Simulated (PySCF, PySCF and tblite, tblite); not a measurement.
**C₆H₁₁F: conformers and averaged spectra**

Which conformers does C₆H₁₁F (`FC1CCCCC1`) populate, and what do their averaged NMR parameters look like?

Computed with tblite 0.8.0 (tight binding) and PySCF 2.14.0 (DFT, with response routines of our own); each step states its level. Atoms count from 0 throughout.

### 1 The molecule as given

18 atoms, charge 0, multiplicity 1; geometry from: MMFF94s geometry.

Bonds of the start (Å): C1–C2 1.54, C1–C6 1.53, C1–H7 1.08, C2–C3 1.52, C2–H8 1.10, C2–H9 1.10, C3–C4 1.53, C3–H10 1.09, C3–H11 1.10, C4–C5 1.53, C4–H12 1.09, C4–H13 1.09, C5–C6 1.52, C5–H14 1.11, C5–H15 1.09, C6–H16 1.10, C6–H17 1.10, F0–C1 1.36.

### 2 GFN2-xTB relaxation, conformer 1

The job: settings as JSON, then the geometry in Å.

```
{"job": {"xc": "GFN2-xTB", "basis": "xTB", "kind": "relax"}, "charge": 0, "multiplicity": 1}
F     -2.314700    -1.345100    -0.344400
C     -1.250600    -0.529000    -0.543500
C      0.025900    -1.387600    -0.480000
C      1.273300    -0.516600    -0.564900
C      1.275500     0.557600     0.527700
C      0.001800     1.406200     0.471600
C     -1.246600     0.545100     0.540900
H     -1.345400    -0.070100    -1.519000
H      0.010600    -2.111100    -1.305000
H      0.016900    -1.977000     0.444900
H      1.334600    -0.056100    -1.547300
H      2.157900    -1.160000    -0.443600
H      2.149200     1.204300     0.403600
H      1.368600     0.089000     1.505100
H      0.006700     2.130400     1.306700
H     -0.008800     1.994200    -0.440600
H     -2.141600     1.168800     0.444300
H     -1.321900     0.063200     1.531800
```

Run with:

```console
$ OMP_NUM_THREADS=1 python ens_run.py task.json out
```

This one command runs the whole study; its stages follow in the order run.

The log of the run:

```text
step      E/eV     max force
  0    -631.64996    1.322
  1    -631.68619    0.248
  2    -631.68998    0.139
  3    -631.69306    0.138
  4    -631.69563    0.136
  5    -631.69748    0.119
  6    -631.69861    0.091
  7    -631.69957    0.105
  8    -631.70065    0.085
  9    -631.70185    0.106
 10    -631.70311    0.100
 11    -631.70452    0.106
 12    -631.70615    0.140
 13    -631.70766    0.117
 14    -631.70859    0.060
 15    -631.70899    0.040
 16    -631.70919    0.031
 17    -631.70919    0.031
 18    -631.70928    0.027
 19    -631.70946    0.030
 20    -631.70951    0.031
 21    -631.70960    0.021
 22    -631.70963    0.015
 23    -631.70968    0.015
 24    -631.70972    0.017
 25    -631.70975    0.016
 26    -631.70978    0.012
 27    -631.70980    0.013
 28    -631.70982    0.010
 29    -631.70983    0.009
 30    -631.70984    0.008
 31    -631.70985    0.008
 32    -631.70985    0.007
 33    -631.70986    0.005
 34    -631.70986    0.004
```

Gain 0.060 eV; displacement 0.05 Å root mean square.

**GFN2-xTB relaxation, conformer 2**

The job: settings as JSON, then the geometry in Å.

```
{"job": {"xc": "GFN2-xTB", "basis": "xTB", "kind": "relax"}, "charge": 0, "multiplicity": 1}
F     -0.333100    -1.538800    -1.528700
C     -0.422500    -1.396100    -0.183100
C     -1.430700    -0.319800     0.148100
C     -0.971500     1.066100    -0.335600
C      0.411000     1.398200     0.228200
C      1.427600     0.316500    -0.120900
C      0.971600    -1.056800     0.350400
H     -0.743300    -2.358700     0.232500
H     -1.616200    -0.291400     1.227000
H     -2.395600    -0.554500    -0.339900
H     -1.694300     1.820000    -0.014000
H     -0.946900     1.075500    -1.421900
H      0.349100     1.520200     1.319800
H      0.748200     2.359900    -0.191300
H      1.590900     0.304600    -1.201200
H      2.393800     0.561800     0.355000
H      0.964900    -1.082400     1.453600
H      1.688200    -1.817800     0.010100
```

The log of the run:

```text
step      E/eV     max force
  0    -631.62079    1.024
  1    -631.65621    0.220
  2    -631.65980    0.117
  3    -631.66180    0.105
  4    -631.66346    0.099
  5    -631.66493    0.108
  6    -631.66603    0.072
  7    -631.66694    0.093
  8    -631.66791    0.095
  9    -631.66906    0.095
 10    -631.67025    0.095
 11    -631.67130    0.085
 12    -631.67217    0.085
 13    -631.67295    0.079
 14    -631.67365    0.058
 15    -631.67419    0.059
 16    -631.67458    0.052
 17    -631.67486    0.041
 18    -631.67506    0.030
 19    -631.67506    0.030
 20    -631.67514    0.027
 21    -631.67526    0.020
 22    -631.67530    0.018
 23    -631.67541    0.019
 24    -631.67547    0.018
 25    -631.67553    0.022
 26    -631.67558    0.020
 27    -631.67562    0.013
 28    -631.67564    0.011
 29    -631.67566    0.010
 30    -631.67568    0.012
 31    -631.67570    0.011
 32    -631.67571    0.008
 33    -631.67572    0.008
 34    -631.67573    0.009
 35    -631.67575    0.009
 36    -631.67576    0.010
 37    -631.67578    0.011
 38    -631.67580    0.011
 39    -631.67582    0.009
 40    -631.67584    0.007
 41    -631.67584    0.006
 42    -631.67585    0.007
 43    -631.67586    0.006
 44    -631.67586    0.004
```

The energy fell by 0.055 eV, and the atoms moved 0.05 Å (root mean square).

### 3 DFT optimisation, start 1: PBE0-D3(BJ)/def2-SVP

The job: settings as JSON, then the geometry in Å.

```
{"job": {"kind": "geom", "xc": "PBE0", "basis": "def2-SVP", "d3": "d3bj", "grid": 1, "maxiter": 40}, "charge": 0, "multiplicity": 1}
F     -2.348826    -1.325999    -0.408493
C     -1.227682    -0.520288    -0.536642
C      0.024190    -1.385169    -0.461705
C      1.268126    -0.507647    -0.564792
C      1.270876     0.549263     0.536326
C      0.009937     1.405679     0.458055
C     -1.237603     0.533570     0.563382
H     -1.315366    -0.049831    -1.525385
H      0.005935    -2.124095    -1.264883
H      0.021815    -1.920780     0.490062
H      1.284940    -0.015516    -1.540137
H      2.161801    -1.129264    -0.488176
H      2.155151     1.182079     0.440431
H      1.314289     0.057268     1.510473
H      0.008883     2.143597     1.262019
H     -0.004149     1.945130    -0.491962
H     -2.140786     1.140649     0.478765
H     -1.260291     0.027672     1.531006
```

The log of the run:

```text
step      E/eV     max force
  0     -9102.41008   0.7820
  1     -9102.45184   0.1524
  2     -9102.45303   0.0071
```

It took 30 s on 1 thread of Arm Neoverse V1, shared host; peak memory 0.63 GiB.

Gain 0.043 eV; displacement 0.03 Å root mean square.

### 4 DFT optimisation, start 2: PBE0-D3(BJ)/def2-SVP

The job: settings as JSON, then the geometry in Å.

```
{"job": {"kind": "geom", "xc": "PBE0", "basis": "def2-SVP", "d3": "d3bj", "grid": 1, "maxiter": 40}, "charge": 0, "multiplicity": 1}
F     -0.344372    -1.554832    -1.544509
C     -0.412606    -1.387506    -0.169968
C     -1.433951    -0.301035     0.150800
C     -0.954933     1.061860    -0.343052
C      0.407464     1.399118     0.254218
C      1.423646     0.330289    -0.135205
C      0.974926    -1.042056     0.360993
H     -0.745436    -2.358942     0.221433
H     -1.578980    -0.280024     1.232456
H     -2.385782    -0.556463    -0.318606
H     -1.686800     1.825990    -0.074797
H     -0.875202     1.036251    -1.431552
H      0.328095     1.450692     1.343161
H      0.739011     2.375155    -0.104959
H      1.517014     0.300355    -1.222525
H      2.403628     0.568177     0.282620
H      0.933240    -1.053310     1.451682
H      1.682281    -1.807403     0.036156
```

The log of the run:

```text
step      E/eV     max force
  0     -9102.42116   0.7610
  1     -9102.46173   0.1737
  2     -9102.46311   0.0260
  3     -9102.46313   0.0114
```

It took 41 s on 1 thread of Arm Neoverse V1, shared host; peak memory 0.63 GiB.

Relaxing gained 0.042 eV and moved the atoms by 0.04 Å on average (rms).

### 5 Shieldings, conformer 1: PBE0/pcSseg-1

The job: settings as JSON, then the geometry in Å.

```
{"job": {"xc": "PBE0", "basis": "pcSseg-1", "kind": "nmr", "pop": true}, "charge": 0, "multiplicity": 1}
F     -2.350767    -1.333191    -0.394633
C     -1.236182    -0.529080    -0.529919
C      0.016383    -1.381461    -0.470981
C      1.271381    -0.517494    -0.555655
C      1.278320     0.561144     0.523160
C      0.007298     1.403581     0.470947
C     -1.242917     0.532677     0.551913
H     -1.303348    -0.042936    -1.522378
H     -0.009540    -2.130099    -1.278523
H      0.002553    -1.937417     0.482952
H      1.317556    -0.036513    -1.549634
H      2.170196    -1.149612    -0.479538
H      2.168107     1.202625     0.418804
H      1.354619     0.080880     1.515329
H      0.000994     2.148036     1.282750
H     -0.008591     1.978089    -0.473047
H     -2.159476     1.137689     0.468083
H     -1.285346     0.019399     1.528714
```

The log of the run:

```text
coarse grid: 14424 points
cycle   1  E = -334.5889965972  dE =  7.119e-01  |g| = 5.312e-01  |ddm| = 3.573e+00
cycle   2  E = -334.5675732499  dE =  2.142e-02  |g| = 6.721e-01  |ddm| = 9.477e-01
cycle   3  E = -334.6469279808  dE = -7.935e-02  |g| = 4.889e-02  |ddm| = 5.252e-01
cycle   4  E = -334.6472019789  dE = -2.740e-04  |g| = 2.908e-02  |ddm| = 4.918e-02
cycle   5  E = -334.6473739131  dE = -1.719e-04  |g| = 5.908e-03  |ddm| = 2.770e-02
cycle   6  E = -334.6473811030  dE = -7.190e-06  |g| = 1.043e-03  |ddm| = 6.219e-03
final grid: 137944 points
cycle   7  E = -334.6987646883  dE = -5.250e-05  |g| = 8.993e-03  |ddm| = 3.310e-02
cycle   8  E = -334.6987492306  dE =  1.546e-05  |g| = 1.255e-02  |ddm| = 1.758e-02
cycle   9  E = -334.6987843692  dE = -3.514e-05  |g| = 1.004e-03  |ddm| = 1.005e-02
cycle  10  E = -334.6987845218  dE = -1.526e-07  |g| = 3.279e-04  |ddm| = 1.058e-03
cycle  11  E = -334.6987845381  dE = -1.628e-08  |g| = 5.063e-05  |ddm| = 2.516e-04
cycle  12  E = -334.6987845386  dE = -5.189e-10  |g| = 1.173e-05  |ddm| = 5.429e-05
converged SCF energy = -334.6987845386

GIAO shielding tensors (ppm)
atom      isotropic    diamagn.    paramagn.     s11        s22        s33       span
  0 F      369.489     471.305    -101.816    351.692    364.247    392.528     40.836
  1 C       93.021     243.876    -150.855     58.869     72.826    147.369     88.500
  2 C      148.914     247.582     -98.668    140.025    148.546    158.172     18.148
  3 C      158.038     247.266     -89.229    151.347    154.221    168.544     17.197
  4 C      157.131     246.669     -89.538    152.997    157.485    160.911      7.914
  5 C      158.044     247.247     -89.203    151.365    154.211    168.557     17.192
  6 C      148.911     247.605     -98.694    140.055    148.488    158.191     18.137
  7 H       27.144      30.057      -2.912     24.001     28.075     29.357      5.356
  8 H       29.297      29.222       0.075     24.979     27.608     35.304     10.325
  9 H       30.053      30.280      -0.227     27.155     28.369     34.636      7.481
 10 H       30.157      30.370      -0.214     26.265     28.256     35.949      9.684
 11 H       29.622      29.172       0.449     24.514     27.499     36.852     12.338
 12 H       29.837      29.275       0.562     25.136     27.589     36.785     11.649
 13 H       30.289      30.285       0.004     26.584     28.134     36.147      9.562
 14 H       29.621      29.169       0.453     24.509     27.504     36.851     12.342
 15 H       30.159      30.367      -0.209     26.262     28.262     35.952      9.690
 16 H       29.298      29.230       0.068     24.984     27.608     35.303     10.320
 17 H       30.052      30.285      -0.233     27.160     28.365     34.629      7.469
```

It took 22 s on 1 thread of Arm Neoverse V1, shared host; peak memory 0.98 GiB.

Key values: HOMO -8.50 eV, LUMO 1.30 eV; dipole 2.04 D.

### 6 Single-point energy, conformer 1: PBE0/def2-TZVP

Changed since step 5:

```diff
@@ -1,2 +1,2 @@
-{"job": {"xc": "PBE0", "basis": "pcSseg-1", "kind": "nmr", "pop": true}, "charge": 0, "multiplicity": 1}
+{"job": {"xc": "PBE0", "basis": "def2-TZVP", "kind": "sp"}, "charge": 0, "multiplicity": 1}
 F     -2.350767    -1.333191    -0.394633
```

The log of the run:

```text
coarse grid: 14424 points
cycle   1  E = -334.8083736387  dE =  7.039e-01  |g| = 5.577e-01  |ddm| = 2.991e+00
cycle   2  E = -334.7779129875  dE =  3.046e-02  |g| = 7.299e-01  |ddm| = 1.853e+00
cycle   3  E = -334.8713997096  dE = -9.349e-02  |g| = 5.698e-02  |ddm| = 1.243e+00
cycle   4  E = -334.8717301893  dE = -3.305e-04  |g| = 3.514e-02  |ddm| = 6.570e-02
cycle   5  E = -334.8719699622  dE = -2.398e-04  |g| = 7.927e-03  |ddm| = 3.874e-02
cycle   6  E = -334.8719834267  dE = -1.346e-05  |g| = 1.191e-03  |ddm| = 7.735e-03
cycle   7  E = -334.8719837152  dE = -2.885e-07  |g| = 3.867e-04  |ddm| = 1.238e-03
final grid: 137944 points
cycle   8  E = -334.8627591419  dE = -1.134e-04  |g| = 8.410e-03  |ddm| = 9.927e-02
cycle   9  E = -334.8627473613  dE =  1.178e-05  |g| = 1.118e-02  |ddm| = 1.776e-02
cycle  10  E = -334.8627758736  dE = -2.851e-05  |g| = 1.255e-03  |ddm| = 9.341e-03
cycle  11  E = -334.8627761047  dE = -2.311e-07  |g| = 4.337e-04  |ddm| = 2.371e-03
cycle  12  E = -334.8627761323  dE = -2.754e-08  |g| = 9.293e-05  |ddm| = 6.593e-04
cycle  13  E = -334.8627761340  dE = -1.736e-09  |g| = 1.240e-05  |ddm| = 1.153e-04
cycle  14  E = -334.8627761340  dE = -2.478e-11  |g| = 4.979e-06  |ddm| = 2.108e-05
converged SCF energy = -334.8627761340
```

Wall time 23 s (1 thread of Arm Neoverse V1, shared host); peak memory 1.1 GiB.

This run: HOMO -8.44 eV, LUMO 1.04 eV; dipole 2.03 D.

### 7 Shieldings, conformer 2: PBE0/pcSseg-1

The job: settings as JSON, then the geometry in Å.

```
{"job": {"xc": "PBE0", "basis": "pcSseg-1", "kind": "nmr", "pop": false}, "charge": 0, "multiplicity": 1}
F     -0.324882    -1.510262    -1.558655
C     -0.411226    -1.387118    -0.177326
C     -1.432535    -0.310780     0.146394
C     -0.967814     1.062737    -0.327558
C      0.412311     1.405631     0.226181
C      1.431276     0.323708    -0.119883
C      0.968798    -1.049027     0.358301
H     -0.746828    -2.365145     0.209928
H     -1.587206    -0.304759     1.239394
H     -2.397193    -0.581532    -0.311091
H     -1.704123     1.830745    -0.042334
H     -0.927189     1.058621    -1.429733
H      0.349193     1.509195     1.325334
H      0.746494     2.382746    -0.158200
H      1.566304     0.287141    -1.213862
H      2.416035     0.563180     0.311442
H      0.923947    -1.073872     1.460961
H      1.675880    -1.834894     0.049054
```

The log of the run:

```text
coarse grid: 14424 points
cycle   1  E = -334.5871996666  dE =  7.056e-01  |g| = 5.469e-01  |ddm| = 3.578e+00
cycle   2  E = -334.5547333920  dE =  3.247e-02  |g| = 7.250e-01  |ddm| = 9.758e-01
cycle   3  E = -334.6492882528  dE = -9.455e-02  |g| = 5.459e-02  |ddm| = 5.680e-01
cycle   4  E = -334.6496641837  dE = -3.759e-04  |g| = 2.961e-02  |ddm| = 5.393e-02
cycle   5  E = -334.6498367065  dE = -1.725e-04  |g| = 6.452e-03  |ddm| = 2.779e-02
cycle   6  E = -334.6498451260  dE = -8.420e-06  |g| = 1.088e-03  |ddm| = 6.606e-03
final grid: 137944 points
cycle   7  E = -334.6991577004  dE = -4.212e-05  |g| = 1.035e-02  |ddm| = 2.850e-02
cycle   8  E = -334.6991371351  dE =  2.057e-05  |g| = 1.446e-02  |ddm| = 1.990e-02
cycle   9  E = -334.6991835134  dE = -4.638e-05  |g| = 9.200e-04  |ddm| = 1.130e-02
cycle  10  E = -334.6991836440  dE = -1.306e-07  |g| = 3.256e-04  |ddm| = 9.067e-04
cycle  11  E = -334.6991836604  dE = -1.640e-08  |g| = 4.680e-05  |ddm| = 2.536e-04
cycle  12  E = -334.6991836608  dE = -4.459e-10  |g| = 9.109e-06  |ddm| = 5.777e-05
converged SCF energy = -334.6991836608

GIAO shielding tensors (ppm)
atom      isotropic    diamagn.    paramagn.     s11        s22        s33       span
  0 F      388.100     475.970     -87.870    328.836    412.977    422.486     93.651
  1 C       96.401     242.379    -145.978     61.348     77.264    150.590     89.242
  2 C      151.038     247.818     -96.779    141.169    153.288    158.658     17.489
  3 C      162.072     245.764     -83.692    153.987    159.460    172.770     18.783
  4 C      156.329     246.130     -89.801    152.535    157.008    159.444      6.908
  5 C      162.111     245.788     -83.677    153.993    159.553    172.786     18.793
  6 C      150.993     247.822     -96.829    141.120    153.216    158.643     17.523
  7 H       26.677      29.118      -2.440     23.636     25.598     30.799      7.163
  8 H       30.153      30.377      -0.224     27.118     27.678     35.662      8.544
  9 H       29.364      29.097       0.268     25.226     27.151     35.716     10.491
 10 H       29.940      29.066       0.874     24.844     27.741     37.234     12.390
 11 H       29.522      29.861      -0.339     26.087     27.845     34.634      8.547
 12 H       30.160      30.065       0.094     26.307     28.356     35.816      9.508
 13 H       29.676      29.043       0.634     24.994     27.443     36.593     11.599
 14 H       29.520      29.871      -0.351     26.084     27.861     34.615      8.531
 15 H       29.944      29.076       0.868     24.843     27.746     37.242     12.400
 16 H       30.155      30.382      -0.228     27.131     27.673     35.660      8.528
 17 H       29.365      29.108       0.256     25.229     27.145     35.720     10.491
```

Run time: 20 s. Hardware: 1 thread of Arm Neoverse V1, shared host; peak memory 1 GiB.

Key values: HOMO -8.50 eV, LUMO 1.27 eV; dipole 1.71 D.

### 8 Single-point energy, conformer 2: PBE0/def2-TZVP

Changed since step 7:

```diff
@@ -1,2 +1,2 @@
-{"job": {"xc": "PBE0", "basis": "pcSseg-1", "kind": "nmr", "pop": false}, "charge": 0, "multiplicity": 1}
+{"job": {"xc": "PBE0", "basis": "def2-TZVP", "kind": "sp"}, "charge": 0, "multiplicity": 1}
 F     -0.324882    -1.510262    -1.558655
```

The log of the run:

```text
coarse grid: 14424 points
cycle   1  E = -334.8039335839  dE =  6.980e-01  |g| = 5.749e-01  |ddm| = 3.039e+00
cycle   2  E = -334.7591053973  dE =  4.483e-02  |g| = 7.906e-01  |ddm| = 1.312e+00
cycle   3  E = -334.8714784829  dE = -1.124e-01  |g| = 6.407e-02  |ddm| = 8.225e-01
cycle   4  E = -334.8719712119  dE = -4.927e-04  |g| = 3.562e-02  |ddm| = 6.827e-02
cycle   5  E = -334.8722105369  dE = -2.393e-04  |g| = 8.650e-03  |ddm| = 3.664e-02
cycle   6  E = -334.8722260277  dE = -1.549e-05  |g| = 1.426e-03  |ddm| = 9.170e-03
cycle   7  E = -334.8722264547  dE = -4.269e-07  |g| = 4.311e-04  |ddm| = 1.291e-03
final grid: 137944 points
cycle   8  E = -334.8622037479  dE = -1.008e-04  |g| = 9.021e-03  |ddm| = 9.364e-02
cycle   9  E = -334.8621889211  dE =  1.483e-05  |g| = 1.228e-02  |ddm| = 1.663e-02
cycle  10  E = -334.8622228668  dE = -3.395e-05  |g| = 1.031e-03  |ddm| = 1.028e-02
cycle  11  E = -334.8622230113  dE = -1.445e-07  |g| = 4.135e-04  |ddm| = 1.286e-03
cycle  12  E = -334.8622230374  dE = -2.618e-08  |g| = 9.172e-05  |ddm| = 4.031e-04
cycle  13  E = -334.8622230391  dE = -1.663e-09  |g| = 9.881e-06  |ddm| = 1.134e-04
cycle  14  E = -334.8622230391  dE = -1.751e-11  |g| = 3.828e-06  |ddm| = 1.302e-05
converged SCF energy = -334.8622230391
```

Run time: 24 s. Hardware: 1 thread of Arm Neoverse V1, shared host; peak memory 1.1 GiB.

Key values: HOMO -8.43 eV, LUMO 1.01 eV; dipole 1.68 D.

(Part 1 of 2 ends here.)
